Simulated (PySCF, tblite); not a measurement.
# C8H5OS2−: changes of charge, part 4 of 4

tblite 0.8.0 and PySCF 2.14.0. Atoms count from 0. The steps go on from the part before.

## Step 23: Single point (C₈H₅OS₂ radical): B97-2/6-31+G*

Geometry: PBE0-D3(BJ)/def2-SVP, that of another charge or spin state.

What the job is given:

```
{"job": {"kind": "sp", "xc": "B97-2", "basis": "6-31+G*", "grid": 1, "scf": {"guess": "1e", "max_cycle": 100, "fallback": true}}, "charge": 0, "multiplicity": 2}
S     -3.773588     0.700165     2.104998
C     -2.734918     0.251580     0.863283
C     -2.960162    -0.255718    -0.429922
C     -1.710528    -0.452110    -1.040770
C     -0.749271    -0.066804    -0.122815
C      0.672968    -0.035291    -0.149864
C      1.545611     0.370952     0.853897
C      2.909699     0.268434     0.480811
C      3.097552    -0.209024    -0.790929
S      1.577681    -0.541580    -1.556317
O     -1.369747     0.354773     1.017639
H     -3.947216    -0.446745    -0.843357
H     -1.507965    -0.832842    -2.042312
H      1.178403     0.725140     1.816499
H      3.738142     0.541654     1.138717
H      4.029516    -0.384700    -1.325024
```

Standard output:

```text
final grid: 71616 points
cycle   1  E = -974.9035871598  dE =  1.018e+02  |g| = 1.127e+01  |ddm| = 6.851e+03
cycle   2  E = -846.3928521884  dE =  1.285e+02  |g| = 1.396e+01  |ddm| = 6.398e+03
cycle   3  E = -1069.6731199306  dE = -2.233e+02  |g| = 1.026e+01  |ddm| = 3.134e+02
cycle   4  E = -1047.6974038895  dE =  2.198e+01  |g| = 9.709e+00  |ddm| = 1.773e+03
cycle   5  E = -1104.5804275488  dE = -5.688e+01  |g| = 8.596e+00  |ddm| = 1.812e+03
cycle   6  E = -1148.1905528278  dE = -4.361e+01  |g| = 4.779e+00  |ddm| = 2.575e+02
cycle   7  E = -1154.1629547270  dE = -5.972e+00  |g| = 5.073e+00  |ddm| = 1.763e+02
cycle   8  E = -1178.9661125130  dE = -2.480e+01  |g| = 7.287e-01  |ddm| = 4.750e+01
cycle   9  E = -1175.6208810558  dE =  3.345e+00  |g| = 1.602e+00  |ddm| = 3.191e+01
cycle  10  E = -1179.2693453979  dE = -3.648e+00  |g| = 2.841e-01  |ddm| = 3.293e+01
cycle  11  E = -1179.2847923457  dE = -1.545e-02  |g| = 2.437e-01  |ddm| = 1.708e+00
cycle  12  E = -1179.3156866449  dE = -3.089e-02  |g| = 7.980e-02  |ddm| = 8.552e-01
cycle  13  E = -1179.3191410666  dE = -3.454e-03  |g| = 2.559e-02  |ddm| = 2.524e-01
cycle  14  E = -1179.3197712760  dE = -6.302e-04  |g| = 1.187e-02  |ddm| = 1.161e-01
cycle  15  E = -1179.3199023143  dE = -1.310e-04  |g| = 6.805e-03  |ddm| = 5.293e-02
cycle  16  E = -1179.3199449399  dE = -4.263e-05  |g| = 2.980e-03  |ddm| = 3.763e-02
cycle  17  E = -1179.3199580583  dE = -1.312e-05  |g| = 2.118e-03  |ddm| = 2.543e-02
cycle  18  E = -1179.3199598048  dE = -1.747e-06  |g| = 2.194e-03  |ddm| = 2.904e-02
cycle  19  E = -1179.3199633249  dE = -3.520e-06  |g| = 3.643e-04  |ddm| = 9.254e-03
cycle  20  E = -1179.3199634615  dE = -1.366e-07  |g| = 1.805e-04  |ddm| = 2.320e-03
cycle  21  E = -1179.3199634957  dE = -3.417e-08  |g| = 1.199e-04  |ddm| = 8.299e-04
cycle  22  E = -1179.3199635144  dE = -1.869e-08  |g| = 6.575e-05  |ddm| = 6.011e-04
cycle  23  E = -1179.3199635235  dE = -9.100e-09  |g| = 5.574e-05  |ddm| = 5.457e-04
converged SCF energy = -1179.3199635235
```

Run time: 64 s. Hardware: 1 thread of Intel Xeon at 2.70GHz, shared host; peak memory 0.98 GiB.

## Step 24: Single point (C8H5OS2−): B97-2/6-31+G*

Geometry: PBE0-D3(BJ)/def2-SVP, that of another charge or spin state.

What the job is given:

```
{"job": {"kind": "sp", "xc": "B97-2", "basis": "6-31+G*", "grid": 1, "scf": {"guess": "1e", "max_cycle": 100, "fallback": true}}, "charge": -1, "multiplicity": 1}
S     -3.751449     0.739613     2.047408
C     -2.714042     0.277275     0.849770
C     -2.944746    -0.250272    -0.444457
C     -1.707707    -0.458790    -1.044536
C     -0.748835    -0.058094    -0.111423
C      0.677286    -0.038297    -0.147480
C      1.535654     0.374970     0.859888
C      2.896086     0.263241     0.493080
C      3.061673    -0.229695    -0.779238
S      1.563789    -0.562384    -1.544139
O     -1.348471     0.378193     1.009162
H     -3.933970    -0.441242    -0.853049
H     -1.501225    -0.852471    -2.037959
H      1.169605     0.740125     1.819315
H      3.729647     0.535567     1.141066
H      3.993353    -0.414885    -1.312113
```

Standard output:

```text
final grid: 71616 points
cycle   1  E = -971.7933269879  dE =  9.916e+01  |g| = 1.555e+01  |ddm| = 1.321e+04
cycle   2  E = -839.7890469765  dE =  1.320e+02  |g| = 2.024e+01  |ddm| = 1.288e+04
cycle   3  E = -1092.0928242462  dE = -2.523e+02  |g| = 1.268e+01  |ddm| = 4.294e+02
cycle   4  E = -1075.2252153191  dE =  1.687e+01  |g| = 1.194e+01  |ddm| = 2.208e+03
cycle   5  E = -1088.9962502978  dE = -1.377e+01  |g| = 1.308e+01  |ddm| = 2.276e+03
cycle   6  E = -1177.6050046485  dE = -8.861e+01  |g| = 2.275e+00  |ddm| = 5.424e+02
cycle   7  E = -1177.6997965928  dE = -9.479e-02  |g| = 2.461e+00  |ddm| = 1.499e+01
cycle   8  E = -1179.2768838057  dE = -1.577e+00  |g| = 6.457e-01  |ddm| = 1.424e+01
cycle   9  E = -1179.3472592094  dE = -7.038e-02  |g| = 4.226e-01  |ddm| = 5.963e+00
cycle  10  E = -1179.3926731674  dE = -4.541e-02  |g| = 1.091e-01  |ddm| = 2.737e+00
cycle  11  E = -1179.3952775289  dE = -2.604e-03  |g| = 3.962e-02  |ddm| = 3.996e-01
cycle  12  E = -1179.3956415000  dE = -3.640e-04  |g| = 1.298e-02  |ddm| = 2.788e-01
cycle  13  E = -1179.3956775227  dE = -3.602e-05  |g| = 4.858e-03  |ddm| = 7.527e-02
cycle  14  E = -1179.3956843132  dE = -6.790e-06  |g| = 1.491e-03  |ddm| = 1.902e-02
cycle  15  E = -1179.3956847001  dE = -3.869e-07  |g| = 8.804e-04  |ddm| = 1.285e-02
cycle  16  E = -1179.3956849583  dE = -2.582e-07  |g| = 1.846e-04  |ddm| = 6.548e-03
cycle  17  E = -1179.3956849667  dE = -8.457e-09  |g| = 1.001e-04  |ddm| = 2.760e-03
cycle  18  E = -1179.3956849698  dE = -3.014e-09  |g| = 3.792e-05  |ddm| = 1.292e-03
converged SCF energy = -1179.3956849698
```

Run time: 35 s. Hardware: 1 thread of Intel Xeon at 2.70GHz, shared host; peak memory 0.86 GiB.

## Step 25: Single point (C8H5OS2 radical, S=C1[CH]C=C(c2cccs2)O1): B97-2/6-31+G*

Geometry: PBE0-D3(BJ)/def2-SVP.

Settings changed since step 24:

```diff
@@ -1,2 +1,2 @@
-{"job": {"kind": "sp", "xc": "B97-2", "basis": "6-31+G*", "grid": 1, "scf": {"guess": "1e", "max_cycle": 100, "fallback": true}}, "charge": -1, "multiplicity": 1}
+{"job": {"kind": "sp", "xc": "B97-2", "basis": "6-31+G*", "grid": 1, "scf": {"guess": "1e", "max_cycle": 100, "fallback": true}}, "charge": 0, "multiplicity": 2}
 S     -3.751449     0.739613     2.047408
```

Standard output:

```text
final grid: 71616 points
cycle   1  E = -976.4084781907  dE =  9.918e+01  |g| = 1.122e+01  |ddm| = 7.970e+03
cycle   2  E = -847.2426968557  dE =  1.292e+02  |g| = 1.403e+01  |ddm| = 7.648e+03
cycle   3  E = -1073.8910146163  dE = -2.266e+02  |g| = 1.038e+01  |ddm| = 3.105e+02
cycle   4  E = -1064.9012892506  dE =  8.990e+00  |g| = 9.379e+00  |ddm| = 1.471e+03
cycle   5  E = -1105.6889518241  dE = -4.079e+01  |g| = 8.389e+00  |ddm| = 1.501e+03
cycle   6  E = -1148.1568662499  dE = -4.247e+01  |g| = 5.004e+00  |ddm| = 2.450e+02
cycle   7  E = -1158.0194294346  dE = -9.863e+00  |g| = 4.129e+00  |ddm| = 1.880e+02
cycle   8  E = -1178.3183165363  dE = -2.030e+01  |g| = 9.980e-01  |ddm| = 4.881e+01
cycle   9  E = -1175.4313650363  dE =  2.887e+00  |g| = 1.678e+00  |ddm| = 9.408e+01
cycle  10  E = -1178.9788550809  dE = -3.547e+00  |g| = 6.393e-01  |ddm| = 9.437e+01
cycle  11  E = -1179.2289473504  dE = -2.501e-01  |g| = 2.874e-01  |ddm| = 1.986e+00
cycle  12  E = -1179.2938938893  dE = -6.495e-02  |g| = 1.588e-01  |ddm| = 1.092e+00
cycle  13  E = -1179.3098551756  dE = -1.596e-02  |g| = 1.235e-01  |ddm| = 8.845e-01
cycle  14  E = -1179.3200127219  dE = -1.016e-02  |g| = 3.109e-02  |ddm| = 4.234e-01
cycle  15  E = -1179.3208456919  dE = -8.330e-04  |g| = 1.984e-02  |ddm| = 1.201e-01
cycle  16  E = -1179.3211431087  dE = -2.974e-04  |g| = 9.912e-03  |ddm| = 1.269e-01
cycle  17  E = -1179.3212537042  dE = -1.106e-04  |g| = 6.271e-03  |ddm| = 4.303e-02
cycle  18  E = -1179.3212955430  dE = -4.184e-05  |g| = 2.961e-03  |ddm| = 6.923e-02
cycle  19  E = -1179.3213036569  dE = -8.114e-06  |g| = 1.146e-03  |ddm| = 1.539e-02
cycle  20  E = -1179.3213044742  dE = -8.174e-07  |g| = 7.205e-04  |ddm| = 3.654e-03
cycle  21  E = -1179.3213048954  dE = -4.212e-07  |g| = 3.195e-04  |ddm| = 4.609e-03
cycle  22  E = -1179.3213051040  dE = -2.086e-07  |g| = 1.433e-04  |ddm| = 3.163e-03
cycle  23  E = -1179.3213051291  dE = -2.511e-08  |g| = 1.153e-04  |ddm| = 1.599e-03
cycle  24  E = -1179.3213051478  dE = -1.873e-08  |g| = 6.680e-05  |ddm| = 7.017e-04
cycle  25  E = -1179.3213051547  dE = -6.836e-09  |g| = 3.463e-05  |ddm| = 4.619e-04
converged SCF energy = -1179.3213051547
```

Run time: 69 s. Hardware: 1 thread of Intel Xeon at 2.70GHz, shared host; peak memory 0.99 GiB.

## Step 26: Single point (C₈H₅OS₂−): B97-2/6-31+G* in acetonitrile

Geometry: PBE0-D3(BJ)/def2-SVP.

What the job is given:

```
{"job": {"kind": "sp", "xc": "B97-2", "basis": "6-31+G*", "grid": 1, "solvent": "acetonitrile", "scf": {"guess": "1e", "max_cycle": 100, "fallback": true}}, "charge": -1, "multiplicity": 1}
S     -3.773588     0.700165     2.104998
C     -2.734918     0.251580     0.863283
C     -2.960162    -0.255718    -0.429922
C     -1.710528    -0.452110    -1.040770
C     -0.749271    -0.066804    -0.122815
C      0.672968    -0.035291    -0.149864
C      1.545611     0.370952     0.853897
C      2.909699     0.268434     0.480811
C      3.097552    -0.209024    -0.790929
S      1.577681    -0.541580    -1.556317
O     -1.369747     0.354773     1.017639
H     -3.947216    -0.446745    -0.843357
H     -1.507965    -0.832842    -2.042312
H      1.178403     0.725140     1.816499
H      3.738142     0.541654     1.138717
H      4.029516    -0.384700    -1.325024
```

Standard output:

```text
final grid: 71616 points
cycle   1  E = -1071.9981067194  dE =  9.581e+00  |g| = 1.261e+01  |ddm| = 5.596e+03
cycle   2  E = -1022.6993267170  dE =  4.930e+01  |g| = 1.767e+01  |ddm| = 3.964e+03
cycle   3  E = -1132.3450711525  dE = -1.096e+02  |g| = 9.822e+00  |ddm| = 3.198e+02
cycle   4  E = -1163.0245541074  dE = -3.068e+01  |g| = 5.130e+00  |ddm| = 2.881e+02
cycle   5  E = -1142.2310442918  dE =  2.079e+01  |g| = 9.493e+00  |ddm| = 3.789e+02
cycle   6  E = -1176.0672248389  dE = -3.384e+01  |g| = 3.150e+00  |ddm| = 3.052e+02
cycle   7  E = -1178.9252032233  dE = -2.858e+00  |g| = 1.225e+00  |ddm| = 2.866e+01
cycle   8  E = -1179.2164281267  dE = -2.912e-01  |g| = 9.377e-01  |ddm| = 8.680e+00
cycle   9  E = -1179.4585443788  dE = -2.421e-01  |g| = 3.010e-01  |ddm| = 4.504e+00
cycle  10  E = -1179.4791690980  dE = -2.062e-02  |g| = 1.201e-01  |ddm| = 1.414e+00
cycle  11  E = -1179.4829289787  dE = -3.760e-03  |g| = 2.291e-02  |ddm| = 3.813e-01
cycle  12  E = -1179.4830402051  dE = -1.112e-04  |g| = 1.117e-02  |ddm| = 9.155e-02
cycle  13  E = -1179.4830783202  dE = -3.812e-05  |g| = 3.030e-03  |ddm| = 7.717e-02
cycle  14  E = -1179.4830800010  dE = -1.681e-06  |g| = 1.833e-03  |ddm| = 2.729e-02
cycle  15  E = -1179.4830807407  dE = -7.396e-07  |g| = 4.495e-04  |ddm| = 1.047e-02
cycle  16  E = -1179.4830807893  dE = -4.865e-08  |g| = 1.117e-04  |ddm| = 2.956e-03
cycle  17  E = -1179.4830807920  dE = -2.615e-09  |g| = 5.868e-05  |ddm| = 1.261e-03
converged SCF energy = -1179.4830807920
```

Wall time 40 s (1 thread of Intel Xeon at 2.70GHz, shared host); peak memory 0.98 GiB.

## Step 27: Single point (C8H5OS2 radical, S=C1[CH]C=C(c2cccs2)O1): B97-2/6-31+G* in acetonitrile

Geometry: PBE0-D3(BJ)/def2-SVP.

What the job is given:

```
{"job": {"kind": "sp", "xc": "B97-2", "basis": "6-31+G*", "grid": 1, "solvent": "acetonitrile", "scf": {"guess": "1e", "max_cycle": 100, "fallback": true}}, "charge": 0, "multiplicity": 2}
S     -3.751449     0.739613     2.047408
C     -2.714042     0.277275     0.849770
C     -2.944746    -0.250272    -0.444457
C     -1.707707    -0.458790    -1.044536
C     -0.748835    -0.058094    -0.111423
C      0.677286    -0.038297    -0.147480
C      1.535654     0.374970     0.859888
C      2.896086     0.263241     0.493080
C      3.061673    -0.229695    -0.779238
S      1.563789    -0.562384    -1.544139
O     -1.348471     0.378193     1.009162
H     -3.933970    -0.441242    -0.853049
H     -1.501225    -0.852471    -2.037959
H      1.169605     0.740125     1.819315
H      3.729647     0.535567     1.141066
H      3.993353    -0.414885    -1.312113
```

Standard output:

```text
final grid: 71616 points
cycle   1  E = -1078.8976500914  dE =  4.745e+00  |g| = 8.676e+00  |ddm| = 3.786e+03
cycle   2  E = -1025.5454405660  dE =  5.335e+01  |g| = 1.184e+01  |ddm| = 2.678e+03
cycle   3  E = -1140.1657687187  dE = -1.146e+02  |g| = 6.584e+00  |ddm| = 2.116e+02
cycle   4  E = -1169.2134607441  dE = -2.905e+01  |g| = 3.186e+00  |ddm| = 1.491e+02
cycle   5  E = -1165.5546534191  dE =  3.659e+00  |g| = 4.224e+00  |ddm| = 6.520e+01
cycle   6  E = -1178.1919385616  dE = -1.264e+01  |g| = 1.412e+00  |ddm| = 6.337e+01
cycle   7  E = -1179.0007773419  dE = -8.088e-01  |g| = 7.517e-01  |ddm| = 9.225e+00
cycle   8  E = -1179.2898672176  dE = -2.891e-01  |g| = 2.708e-01  |ddm| = 2.738e+00
cycle   9  E = -1179.3206733841  dE = -3.081e-02  |g| = 1.487e-01  |ddm| = 1.096e+00
cycle  10  E = -1179.3325624203  dE = -1.189e-02  |g| = 3.041e-02  |ddm| = 5.204e-01
cycle  11  E = -1179.3331400617  dE = -5.776e-04  |g| = 1.128e-02  |ddm| = 1.093e-01
cycle  12  E = -1179.3332542689  dE = -1.142e-04  |g| = 5.904e-03  |ddm| = 4.235e-02
cycle  13  E = -1179.3332958110  dE = -4.154e-05  |g| = 2.934e-03  |ddm| = 2.309e-02
cycle  14  E = -1179.3333148620  dE = -1.905e-05  |g| = 1.611e-03  |ddm| = 2.702e-02
cycle  15  E = -1179.3333171534  dE = -2.291e-06  |g| = 6.765e-04  |ddm| = 5.877e-03
cycle  16  E = -1179.3333176244  dE = -4.711e-07  |g| = 3.375e-04  |ddm| = 3.255e-03
cycle  17  E = -1179.3333177577  dE = -1.333e-07  |g| = 1.935e-04  |ddm| = 1.814e-03
cycle  18  E = -1179.3333177950  dE = -3.731e-08  |g| = 1.083e-04  |ddm| = 9.915e-04
cycle  19  E = -1179.3333178063  dE = -1.127e-08  |g| = 7.988e-05  |ddm| = 4.641e-04
cycle  20  E = -1179.3333178145  dE = -8.146e-09  |g| = 2.860e-05  |ddm| = 2.918e-04
converged SCF energy = -1179.3333178145
```

It took 67 s on 1 thread of Intel Xeon at 2.70GHz, shared host; peak memory 0.99 GiB.

## Step 28: Changes of charge: B97-2/6-31+G*

This step combines the energies above: geometries from PBE0-D3(BJ)/def2-SVP, zero-point and thermal terms from GFN2-xTB.

What the job is given:

```
{"job": {"kind": "rx", "dirs": [1], "geom": {"xc": "PBE0", "basis": "def2-SVP", "d3": "d3bj", "grid": 1}, "level": {"xc": "B97-2", "basis": "6-31+G*", "grid": 1, "scf": {"guess": "1e", "max_cycle": 100, "fallback": true}, "solvents": ["acetonitrile"]}}, "charge": -1, "multiplicity": 1}
S     -3.773588     0.700165     2.104998
C     -2.734918     0.251580     0.863283
C     -2.960162    -0.255718    -0.429922
C     -1.710528    -0.452110    -1.040770
C     -0.749271    -0.066804    -0.122815
C      0.672968    -0.035291    -0.149864
C      1.545611     0.370952     0.853897
C      2.909699     0.268434     0.480811
C      3.097552    -0.209024    -0.790929
S      1.577681    -0.541580    -1.556317
O     -1.369747     0.354773     1.017639
H     -3.947216    -0.446745    -0.843357
H     -1.507965    -0.832842    -2.042312
H      1.178403     0.725140     1.816499
H      3.738142     0.541654     1.138717
H      4.029516    -0.384700    -1.325024
```

Output (the driver's rows laid out field by field):

```text
ionisation and electron attachment, B97-2/6-31+G* // PBE0-D3(BJ)/def2-SVP

row 1
  change                  oxidation
  charge                  0
  multiplicity            2
  vertical_ev             2.1397
  vertical_s2             0.773
  formula                 C8H5OS2
  smiles                  S=C1[CH]C=C(c2cccs2)O1
  kept                    yes
  pieces                  1
  point_group             Cs
  adiabatic_electronic_ev 2.1032
  adiabatic_ev            2.1172
  free_energy_ev          2.0996
  s2                      0.772
  bonds_moved             0 1 1.68 1.651; 4 10 1.365 1.344; 8 9 1.734 1.714; 2 3 1.405 1.391
  spin_on                 0 S 0.467; 4 C 0.243; 2 C 0.233; 6 C 0.129
  charge_moved            0 S 0.382; 2 C 0.109; 4 C 0.108; 9 S 0.093
  vertical_back_ev        2.024
  relaxation_parent_ev    0.0792
  relaxation_ion_ev       0.0365
  reorganisation_ev       0.1157
  solution                solvent acetonitrile, absolute_potential_v 4.0717, solvation_parent_kj -221.81, solvation_ion_kj -31.54
```

Wall time 5.2 min (1 thread of Intel Xeon at 2.70GHz, shared host); peak memory 0.99 GiB.

Energy taken up on oxidation, or given off on reduction (eV; adiabatic with zero-point energy):

```
                    change                 product  vertical  adiabatic  free energy  reorganisation  ⟨S²⟩
oxidation (multiplicity 2)  S=C1[CH]C=C(c2cccs2)O1      2.14       2.12         2.10            0.12  0.77
```

On oxidation to multiplicity 2 charge changes most on S0 (+0.38 e), C2 (+0.11 e), C4 (+0.11 e); the spin sits on S0 (0.47), C4 (0.24), C2 (0.23); the bond S0–C1 goes from 1.680 to 1.651 Å; the absolute potential is 4.07 V in acetonitrile.

## Step 29: Summary of results

The summary covers parts 1 to 4.

```
                                               quantity                                value
              strongest single infrared mode (GFN2-xTB)                1407 cm⁻¹, 699 km/mol
                           zero-point energy (GFN2-xTB)                        65.0 kcal/mol
                                            point group                                   Cs
                   rotational constants (main isotopes)                 2.62, 0.43, 0.37 GHz
energy to remove an electron (wB97X-D3(BJ)/ma-def2-SVP)  vertical 2.33 eV, adiabatic 2.30 eV
    energy to remove an electron (wB97X-D3(BJ)/6-31+G*)  vertical 2.25 eV, adiabatic 2.22 eV
           energy to remove an electron (B97-2/6-31+G*)  vertical 2.14 eV, adiabatic 2.12 eV
```

What this shows: All 42 modes are real, so the xTB geometry is a minimum. The strongest single mode, at 1407 cm⁻¹, moves mainly C2 and C3. Unscaled tight-binding wavenumbers are off by several per cent, some by more. Its intensities can rank the bands wrongly. Over 3 steps the energy fell by 0.083 eV; of the close pairs, C1–O10 changed most, 1.361 to 1.378 Å (PBE0/def2-SVP). At wB97X-D3(BJ)/ma-def2-SVP, relaxation with the zero-point term after oxidation moves the energy taken up from 2.33 eV (vertical) to 2.30 eV (adiabatic, with zero-point energy).
